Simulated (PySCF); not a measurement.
# H₆PtO₆ (-2): ligand-field states, spin distribution, part 2 of 3

PySCF 2.14.0. Atoms count from 0. Earlier steps stand in the parts before.

### 5 Spin distribution: unrestricted DFT, spin states

The job: settings as JSON, then the geometry in Å.

```
{"job": {"kind": "spin", "xc": "TPSSh"}, "charge": -2, "metal": "Pt", "open_shell": "d6"}
Pt     0.000000     0.000000     0.000000
O      0.097896     2.002748     0.097896
H      0.044169     2.090851     1.061776
O     -0.097896    -2.002748    -0.097896
H     -0.044169    -2.090851    -1.061776
O      0.097896     0.097896     2.002748
H      1.061776     0.044169     2.090851
O     -0.097896    -0.097896    -2.002748
H     -1.061776    -0.044169    -2.090851
O      2.002748     0.097896     0.097896
H      2.090851     1.061776     0.044169
O     -2.002748    -0.097896    -0.097896
H     -2.090851    -1.061776    -0.044169
```

Method: unrestricted DFT energies of the spin multiplicities at one geometry, beside CASSCF and NEVPT2 of the metal shell.

Standard output:

```text
multiplicity 5
final grid: 115072 points
cycle   1  E = -18872.6056764861  dE = -2.405e-02  |g| = 4.445e-01  |ddm| = 9.554e-01
cycle   2  E = -18871.0427213135  dE =  1.563e+00  |g| = 1.883e+00  |ddm| = 9.394e+00
cycle   3  E = -18872.6729923403  dE = -1.630e+00  |g| = 1.684e-01  |ddm| = 9.395e+00
cycle   4  E = -18872.6753588193  dE = -2.366e-03  |g| = 1.354e-01  |ddm| = 3.135e-01
cycle   5  E = -18872.6809450682  dE = -5.586e-03  |g| = 6.493e-02  |ddm| = 1.975e-01
cycle   6  E = -18872.6826151950  dE = -1.670e-03  |g| = 1.377e-02  |ddm| = 7.790e-02
cycle   7  E = -18872.6826946071  dE = -7.941e-05  |g| = 4.098e-03  |ddm| = 1.855e-02
cycle   8  E = -18872.6827002510  dE = -5.644e-06  |g| = 1.476e-03  |ddm| = 4.616e-03
cycle   9  E = -18872.6827010150  dE = -7.640e-07  |g| = 5.866e-04  |ddm| = 1.627e-03
converged SCF energy = -18872.6827010150
multiplicity 3
final grid: 115072 points
cycle   1  E = -18872.7518996480  dE = -5.965e-02  |g| = 3.375e-01  |ddm| = 9.204e-01
cycle   2  E = -18872.5665986697  dE =  1.853e-01  |g| = 7.684e-01  |ddm| = 1.206e+00
cycle   3  E = -18872.7930166473  dE = -2.264e-01  |g| = 1.027e-01  |ddm| = 9.046e-01
cycle   4  E = -18872.7935281617  dE = -5.115e-04  |g| = 7.249e-02  |ddm| = 1.502e-01
cycle   5  E = -18872.7954945030  dE = -1.966e-03  |g| = 1.493e-02  |ddm| = 7.265e-02
cycle   6  E = -18872.7958598213  dE = -3.653e-04  |g| = 1.367e-02  |ddm| = 7.360e-02
cycle   7  E = -18872.7961598066  dE = -3.000e-04  |g| = 9.715e-03  |ddm| = 6.745e-02
cycle   8  E = -18872.7963070252  dE = -1.472e-04  |g| = 8.322e-03  |ddm| = 3.551e-02
cycle   9  E = -18872.7967166375  dE = -4.096e-04  |g| = 6.464e-03  |ddm| = 1.208e-01
cycle  10  E = -18872.7970569956  dE = -3.404e-04  |g| = 5.025e-03  |ddm| = 1.303e-01
cycle  11  E = -18872.7972696737  dE = -2.127e-04  |g| = 1.202e-02  |ddm| = 2.282e-01
cycle  12  E = -18872.7973094792  dE = -3.981e-05  |g| = 2.857e-03  |ddm| = 8.094e-02
cycle  13  E = -18872.7973554677  dE = -4.599e-05  |g| = 1.317e-03  |ddm| = 5.602e-02
cycle  14  E = -18872.7973630828  dE = -7.615e-06  |g| = 1.779e-03  |ddm| = 1.713e-02
cycle  15  E = -18872.7973690180  dE = -5.935e-06  |g| = 4.157e-04  |ddm| = 2.629e-02
cycle  16  E = -18872.7973690409  dE = -2.292e-08  |g| = 6.009e-04  |ddm| = 9.397e-03
converged SCF energy = -18872.7973690409
multiplicity 1
final grid: 115072 points
cycle   1  E = -18872.9185032780  dE = -7.755e-02  |g| = 2.451e-01  |ddm| = 6.454e-01
cycle   2  E = -18872.9029565425  dE =  1.555e-02  |g| = 2.998e-01  |ddm| = 3.446e-01
cycle   3  E = -18872.9196248992  dE = -1.667e-02  |g| = 1.424e-01  |ddm| = 2.850e-01
cycle   4  E = -18872.9265597031  dE = -6.935e-03  |g| = 2.872e-02  |ddm| = 1.129e-01
cycle   5  E = -18872.9268231720  dE = -2.635e-04  |g| = 2.318e-03  |ddm| = 2.624e-02
cycle   6  E = -18872.9268252540  dE = -2.082e-06  |g| = 2.961e-04  |ddm| = 2.351e-03
cycle   7  E = -18872.9268252813  dE = -2.734e-08  |g| = 3.054e-05  |ddm| = 3.364e-04
converged SCF energy = -18872.9268252813
```

Run time: 99 s. Hardware: 1 thread of AMD EPYC 7R43, shared host; peak memory 0.97 GiB.

### 6 Spin distribution: unrestricted DFT, spin states

The job, as its differences from that of step 5:

```diff
@@ -1,2 +1,2 @@
-{"job": {"kind": "spin", "xc": "TPSSh"}, "charge": -2, "metal": "Pt", "open_shell": "d6"}
+{"job": {"kind": "spin", "xc": "B3LYP"}, "charge": -2, "metal": "Pt", "open_shell": "d6"}
 Pt     0.000000     0.000000     0.000000
```

With the program's defaults for keys left out, this is: unrestricted DFT energies of the spin multiplicities at one geometry, beside CASSCF and NEVPT2 of the metal shell.

Standard output:

```text
multiplicity 5
final grid: 115072 points
cycle   1  E = -18871.1218980985  dE = -7.831e-02  |g| = 2.807e-01  |ddm| = 8.401e-01
cycle   2  E = -18871.0369070992  dE =  8.499e-02  |g| = 5.443e-01  |ddm| = 7.804e-01
cycle   3  E = -18871.1457470859  dE = -1.088e-01  |g| = 1.002e-01  |ddm| = 5.161e-01
cycle   4  E = -18871.1470188441  dE = -1.272e-03  |g| = 3.408e-02  |ddm| = 8.444e-02
cycle   5  E = -18871.1473486927  dE = -3.298e-04  |g| = 1.832e-02  |ddm| = 3.811e-02
cycle   6  E = -18871.1474525275  dE = -1.038e-04  |g| = 8.652e-03  |ddm| = 1.887e-02
cycle   7  E = -18871.1474842940  dE = -3.177e-05  |g| = 1.130e-03  |ddm| = 9.761e-03
cycle   8  E = -18871.1474851748  dE = -8.809e-07  |g| = 9.929e-04  |ddm| = 2.720e-03
converged SCF energy = -18871.1474851748
multiplicity 3
final grid: 115072 points
cycle   1  E = -18871.2415076774  dE = -8.885e-02  |g| = 2.726e-01  |ddm| = 7.976e-01
cycle   2  E = -18871.2141838515  dE =  2.732e-02  |g| = 3.339e-01  |ddm| = 5.466e-01
cycle   3  E = -18871.2520496200  dE = -3.787e-02  |g| = 1.484e-01  |ddm| = 4.366e-01
cycle   4  E = -18871.2588754211  dE = -6.826e-03  |g| = 2.820e-02  |ddm| = 1.280e-01
cycle   5  E = -18871.2593264394  dE = -4.510e-04  |g| = 1.618e-02  |ddm| = 4.161e-02
cycle   6  E = -18871.2596540994  dE = -3.277e-04  |g| = 1.223e-02  |ddm| = 4.153e-02
cycle   7  E = -18871.2600977314  dE = -4.436e-04  |g| = 8.083e-03  |ddm| = 6.266e-02
cycle   8  E = -18871.2606681524  dE = -5.704e-04  |g| = 6.437e-03  |ddm| = 9.884e-02
cycle   9  E = -18871.2609672379  dE = -2.991e-04  |g| = 5.363e-03  |ddm| = 6.116e-02
cycle  10  E = -18871.2613589009  dE = -3.917e-04  |g| = 4.981e-03  |ddm| = 9.004e-02
cycle  11  E = -18871.2617803756  dE = -4.215e-04  |g| = 3.862e-03  |ddm| = 1.108e-01
cycle  12  E = -18871.2620275141  dE = -2.471e-04  |g| = 9.562e-03  |ddm| = 9.005e-02
cycle  13  E = -18871.2624426426  dE = -4.151e-04  |g| = 6.486e-03  |ddm| = 1.382e-01
cycle  14  E = -18871.2626152537  dE = -1.726e-04  |g| = 3.340e-03  |ddm| = 8.347e-02
cycle  15  E = -18871.2625770757  dE =  3.818e-05  |g| = 6.075e-03  |ddm| = 4.495e-02
cycle  16  E = -18871.2627762496  dE = -1.992e-04  |g| = 1.969e-03  |ddm| = 1.508e-01
cycle  17  E = -18871.2627803226  dE = -4.073e-06  |g| = 7.001e-04  |ddm| = 6.929e-03
cycle  18  E = -18871.2627898356  dE = -9.513e-06  |g| = 5.245e-04  |ddm| = 3.085e-02
cycle  19  E = -18871.2627895895  dE =  2.462e-07  |g| = 9.616e-04  |ddm| = 1.063e-02
converged SCF energy = -18871.2627895895
multiplicity 1
final grid: 115072 points
cycle   1  E = -18871.3754423222  dE = -7.635e-02  |g| = 3.292e-01  |ddm| = 6.471e-01
cycle   2  E = -18871.3234386843  dE =  5.200e-02  |g| = 5.047e-01  |ddm| = 5.064e-01
cycle   3  E = -18871.3858363723  dE = -6.240e-02  |g| = 1.421e-01  |ddm| = 4.101e-01
cycle   4  E = -18871.3926963087  dE = -6.860e-03  |g| = 2.843e-02  |ddm| = 1.172e-01
cycle   5  E = -18871.3929548721  dE = -2.586e-04  |g| = 3.290e-03  |ddm| = 2.628e-02
cycle   6  E = -18871.3929589938  dE = -4.122e-06  |g| = 3.119e-04  |ddm| = 3.232e-03
cycle   7  E = -18871.3929590307  dE = -3.686e-08  |g| = 4.855e-05  |ddm| = 4.075e-04
converged SCF energy = -18871.3929590307
```

It took 71 s on 1 thread of AMD EPYC 7R43, shared host; peak memory 0.96 GiB.

### 7 Spin distribution: unrestricted DFT, spin states

The job, as its differences from that of step 6:

```diff
@@ -1,2 +1,2 @@
-{"job": {"kind": "spin", "xc": "B3LYP"}, "charge": -2, "metal": "Pt", "open_shell": "d6"}
+{"job": {"kind": "spin", "xc": "PBE0"}, "charge": -2, "metal": "Pt", "open_shell": "d6"}
 Pt     0.000000     0.000000     0.000000
```

Method: unrestricted DFT energies of the spin multiplicities at one geometry, beside CASSCF and NEVPT2 of the metal shell.

Standard output:

```text
multiplicity 5
final grid: 115072 points
cycle   1  E = -18868.8775928580  dE = -6.892e-02  |g| = 2.693e-01  |ddm| = 7.327e-01
cycle   2  E = -18868.8323024551  dE =  4.529e-02  |g| = 4.122e-01  |ddm| = 5.870e-01
cycle   3  E = -18868.8931764157  dE = -6.087e-02  |g| = 1.384e-01  |ddm| = 4.193e-01
cycle   4  E = -18868.8966511602  dE = -3.475e-03  |g| = 2.546e-02  |ddm| = 7.207e-02
cycle   5  E = -18868.8968148305  dE = -1.637e-04  |g| = 1.737e-02  |ddm| = 2.613e-02
cycle   6  E = -18868.8969409415  dE = -1.261e-04  |g| = 3.818e-03  |ddm| = 2.125e-02
cycle   7  E = -18868.8969499656  dE = -9.024e-06  |g| = 1.721e-03  |ddm| = 6.420e-03
cycle   8  E = -18868.8969520636  dE = -2.098e-06  |g| = 7.233e-04  |ddm| = 3.406e-03
cycle   9  E = -18868.8969524359  dE = -3.723e-07  |g| = 4.153e-04  |ddm| = 1.441e-03
converged SCF energy = -18868.8969524359
multiplicity 3
final grid: 115072 points
cycle   1  E = -18868.9930607668  dE = -7.802e-02  |g| = 2.702e-01  |ddm| = 6.941e-01
cycle   2  E = -18868.9821452511  dE =  1.092e-02  |g| = 2.480e-01  |ddm| = 4.168e-01
cycle   3  E = -18868.9986575485  dE = -1.651e-02  |g| = 1.522e-01  |ddm| = 3.449e-01
cycle   4  E = -18869.0061826210  dE = -7.525e-03  |g| = 1.984e-02  |ddm| = 1.211e-01
cycle   5  E = -18869.0065003455  dE = -3.177e-04  |g| = 1.518e-02  |ddm| = 3.409e-02
cycle   6  E = -18869.0069572712  dE = -4.569e-04  |g| = 1.006e-02  |ddm| = 5.145e-02
cycle   7  E = -18869.0073446862  dE = -3.874e-04  |g| = 7.691e-03  |ddm| = 5.001e-02
cycle   8  E = -18869.0080028409  dE = -6.582e-04  |g| = 5.921e-03  |ddm| = 9.902e-02
cycle   9  E = -18869.0083754450  dE = -3.726e-04  |g| = 5.165e-03  |ddm| = 6.615e-02
cycle  10  E = -18869.0087575625  dE = -3.821e-04  |g| = 4.448e-03  |ddm| = 7.581e-02
cycle  11  E = -18869.0091800552  dE = -4.225e-04  |g| = 4.159e-03  |ddm| = 9.524e-02
cycle  12  E = -18869.0096332890  dE = -4.532e-04  |g| = 3.886e-03  |ddm| = 1.154e-01
cycle  13  E = -18869.0098158873  dE = -1.826e-04  |g| = 1.201e-02  |ddm| = 8.565e-02
cycle  14  E = -18869.0100982013  dE = -2.823e-04  |g| = 5.023e-03  |ddm| = 7.463e-02
cycle  15  E = -18869.0102992298  dE = -2.010e-04  |g| = 7.306e-03  |ddm| = 8.406e-02
cycle  16  E = -18869.0105596366  dE = -2.604e-04  |g| = 1.648e-03  |ddm| = 1.245e-01
cycle  17  E = -18869.0105761440  dE = -1.651e-05  |g| = 3.624e-03  |ddm| = 2.233e-02
cycle  18  E = -18869.0106315933  dE = -5.545e-05  |g| = 8.398e-04  |ddm| = 7.183e-02
cycle  19  E = -18869.0106356096  dE = -4.016e-06  |g| = 3.201e-04  |ddm| = 1.277e-02
cycle  20  E = -18869.0106357361  dE = -1.265e-07  |g| = 6.952e-04  |ddm| = 4.546e-03
converged SCF energy = -18869.0106357361
multiplicity 1
final grid: 115072 points
cycle   1  E = -18869.1293161141  dE = -6.793e-02  |g| = 3.184e-01  |ddm| = 5.600e-01
cycle   2  E = -18869.1039402237  dE =  2.538e-02  |g| = 3.969e-01  |ddm| = 3.875e-01
cycle   3  E = -18869.1342307598  dE = -3.029e-02  |g| = 1.420e-01  |ddm| = 3.223e-01
cycle   4  E = -18869.1411092432  dE = -6.878e-03  |g| = 1.416e-02  |ddm| = 1.090e-01
cycle   5  E = -18869.1411734066  dE = -6.416e-05  |g| = 3.355e-03  |ddm| = 1.396e-02
cycle   6  E = -18869.1411776171  dE = -4.211e-06  |g| = 3.102e-04  |ddm| = 3.067e-03
cycle   7  E = -18869.1411776616  dE = -4.450e-08  |g| = 3.873e-05  |ddm| = 4.749e-04
converged SCF energy = -18869.1411776616
```

Wall time 71 s (1 thread of AMD EPYC 7R43, shared host); peak memory 0.94 GiB.

### 8 Ligand-field states: state-averaged CASSCF (basis x2c-TZVPall) in water

The job, as its differences from that of step 7:

```diff
@@ -1,2 +1,2 @@
-{"job": {"kind": "spin", "xc": "PBE0"}, "charge": -2, "metal": "Pt", "open_shell": "d6"}
+{"job": {"kind": "lf", "basis": "x2c-TZVPall", "nevpt": true, "solvent": "water"}, "charge": -2, "metal": "Pt", "open_shell": "d6"}
 Pt     0.000000     0.000000     0.000000
```

Level: state-averaged CASSCF of the metal d shell, SC-NEVPT2 on the averaged canonical orbitals, state-interaction spin-orbit coupling.

Standard output:

```text
basis functions 303, electrons 134, active (6e, 5o)
stage 1: DIIS on the effective Fock matrix, level shift 0.30
cycle   1  E = -18857.8492691252  dE = -1.886e+04  max|g| = 2.899e+00
cycle   2  E = -18863.2221718057  dE = -5.373e+00  max|g| = 1.710e+00
cycle   3  E = -18865.5691613192  dE = -2.347e+00  max|g| = 9.067e-01
cycle   4  E = -18866.0269770517  dE = -4.578e-01  max|g| = 6.204e-02
cycle   5  E = -18866.0380477922  dE = -1.107e-02  max|g| = 5.105e-02
cycle   6  E = -18866.0393432574  dE = -1.295e-03  max|g| = 1.959e-02
cycle   7  E = -18866.0396189640  dE = -2.757e-04  max|g| = 1.363e-02
cycle   8  E = -18866.0397034568  dE = -8.449e-05  max|g| = 6.403e-03
cycle   9  E = -18866.0397274664  dE = -2.401e-05  max|g| = 1.565e-03
cycle  10  E = -18866.0397326653  dE = -5.199e-06  max|g| = 9.011e-04
cycle  11  E = -18866.0397340443  dE = -1.379e-06  max|g| = 4.909e-04
...
cycle  30  E = -18866.0397347423  dE = -6.185e-11  max|g| = 1.375e-05
cycle  31  E = -18866.0397347421  dE =  1.673e-10  max|g| = 1.490e-05
cycle  32  E = -18866.0397347422  dE = -4.729e-11  max|g| = 1.331e-05
cycle  33  E = -18866.0397347422  dE = -5.821e-11  max|g| = 1.251e-05
cycle  34  E = -18866.0397347423  dE = -1.055e-10  max|g| = 1.102e-05
cycle  35  E = -18866.0397347424  dE = -4.002e-11  max|g| = 1.109e-05
cycle  36  E = -18866.0397347424  dE = -3.274e-11  max|g| = 1.085e-05
cycle  37  E = -18866.0397347425  dE = -8.004e-11  max|g| = 1.076e-05
cycle  38  E = -18866.0397347425  dE = -4.002e-11  max|g| = 1.067e-05
cycle  39  E = -18866.0397347426  dE = -5.093e-11  max|g| = 1.009e-05
cycle  40  E = -18866.0397347426  dE = -1.455e-11  max|g| = 8.533e-06
converged average energy = -18866.0397347426

 mult deg   label        CASSCF/cm-1   NEVPT2/cm-1
   1   1   1Ag                 0.0           0.0
   3   2   3Eg             27633.5       32360.5
   3   1   3Ag             28018.9       33094.1
   3   2   3Eg             33437.7       35881.8
   3   1   3Ag             33111.7       35913.7
   1   2   1Eg             32539.1       36687.9
   1   1   1Ag             32968.5       37370.7
   1   1   1Ag             41318.3       42908.4
   1   2   1Eg             42211.7       43445.7
   5   2   5Eg             48264.9       59123.4
   5   1   5Ag             49815.1       61139.8
   3   1   3Ag             61079.9       69191.0
   3   2   3Eg             61128.8       69633.0
   3   2   3Eg             62104.2       69800.2
   3   1   3Ag             62744.3       71236.2
   3   1   3Ag             63979.8       71475.0
   3   1   3Ag             66760.8       72391.1
   3   2   3Eg             67001.8       72745.2
   3   2   3Eg             65370.3       73422.2
   3   2   3Eg             65967.5       74076.5
   1   2   1Eg             66777.8       74406.3
   1   2   1Eg             69289.9       75813.5
   1   1   1Ag             68598.8       76155.7
   1   1   1Ag             70261.8       76820.9
   1   2   1Eg             72756.0       78056.6
   3   2   3Eg             79559.4       79521.7
   1   2   1Eg             74812.1       79716.7
   1   1   1Ag             76287.6       79865.4
   1   1   1Ag             73990.5       79884.5
   1   1   1Ag             75357.0       80452.8
   3   1   3Ag             81084.4       81450.4
   3   1   3Ag             77940.6       83991.5
   1   2   1Eg             83617.7       85866.2
   1   1   1Ag             86807.0       86286.4
   1   2   1Eg             88457.4       88561.6
   1   2   1Eg             97139.1       96318.1
   5   2   5Eg             84773.6       97537.1
   1   1   1Ag            102013.0      102457.6
   3   2   3Eg             97197.5      107712.0
   3   1   3Ag             98649.7      108925.0
   3   2   3Eg             99434.5      109812.1
   3   1   3Ag            100826.8      111219.0
   3   3   3T2g           101412.4      111511.2
   3   2   3Eg            103103.8      112193.3
   3   1   3Ag            104560.4      112400.4
   1   1   1Ag            104917.1      113557.3
   1   1   1Ag            105589.2      114734.1
   1   2   1Eg            106523.9      115258.1
   1   2   1Eg            112217.5      115981.6
   1   1   1Ag            114217.7      116204.0
   1   2   1Eg            108471.3      116256.1
   1   1   1Ag            109531.0      117743.6
   3   2   3Eg            114894.7      119803.6
   3   1   3Ag            115990.5      120784.2
   3   2   3Eg            117338.3      122090.1
   3   1   3Ag            117300.4      122154.0
   1   1   1Ag            121361.8      124944.3
   1   2   1Eg            121075.4      125214.0
   1   2   1Eg            123986.9      127495.9
   1   1   1Ag            123509.5      128022.3

spin-orbit levels / cm-1
      0.00  x1  1Ag 0.93 3Eg 0.05
  29814.47  x2  3Eg 0.60 3Eg 0.25 3Ag 0.06
  30893.72  x1  3Eg 0.31 3Ag 0.26 3Ag 0.13
  31033.24  x2  3Eg 0.53 3Ag 0.26 3Ag 0.10
  31104.22  x1  3Eg 0.32 3Ag 0.24 3Ag 0.15
  31536.55  x2  3Eg 0.29 3Eg 0.19 1Eg 0.19
  36657.27  x1  3Eg 0.48 3Ag 0.34 1Ag 0.07
  36851.23  x1  3Eg 0.60 3Ag 0.22 1Ag 0.13
  36989.11  x2  3Eg 0.34 3Ag 0.28 3Eg 0.26
  38100.07  x2  3Eg 0.47 3Ag 0.20 3Eg 0.17
  39109.50  x2  3Eg 0.43 3Ag 0.42 3Eg 0.05
  39601.77  x1  3Eg 0.87 3Eg 0.07
  40100.05  x2  1Eg 0.64 3Eg 0.20 3Ag 0.12
  40210.45  x1  3Eg 0.82 3Ag 0.10
  41335.11  x1  1Ag 0.60 3Ag 0.36
  44961.21  x1  1Ag 0.87 3Ag 0.07
  45081.91  x2  1Eg 0.90 3Eg 0.03
  57367.33  x2  5Eg 0.76 5Ag 0.15 3Ag 0.04
  57607.69  x1  5Eg 0.66 5Ag 0.24 3Ag 0.05
  60076.74  x1  5Eg 0.94
  60497.83  x2  5Eg 0.82 5Ag 0.11
  61573.39  x2  5Eg 0.60 5Ag 0.32
  63815.95  x1  5Ag 0.56 5Eg 0.29 3Ag 0.04
  63832.25  x1  5Eg 0.82 5Ag 0.04 3Eg 0.03
  63839.45  x1  5Eg 0.88 3Eg 0.03 3Eg 0.03
  63896.55  x2  5Ag 0.60 5Eg 0.24 3Ag 0.03
  64068.33  x2  5Ag 0.60 5Eg 0.29
  66886.24  x2  3Eg 0.26 3Ag 0.16 3Eg 0.15
  68779.70  x1  3Eg 0.60 3Ag 0.17 3Eg 0.08
  69626.53  x2  3Eg 0.46 3Ag 0.19 3Eg 0.08
```

Run time: 80 s. Hardware: 1 thread of AMD EPYC 7R43, shared host; peak memory 1.5 GiB.

Warnings kept with the result: strongly covalent, metal-shell active space is small for this complex.

From this job:

```csv
quantity,value
spin-orbit constant ζ,4134 cm⁻¹
```

Powder susceptibility:

```
T (K)  χT (cm³ K/mol)  μ(eff)
    2           0.000    0.02
   20           0.001    0.07
  100           0.004    0.17
  300           0.011    0.29
```

(Continued in part 3 of 3.)
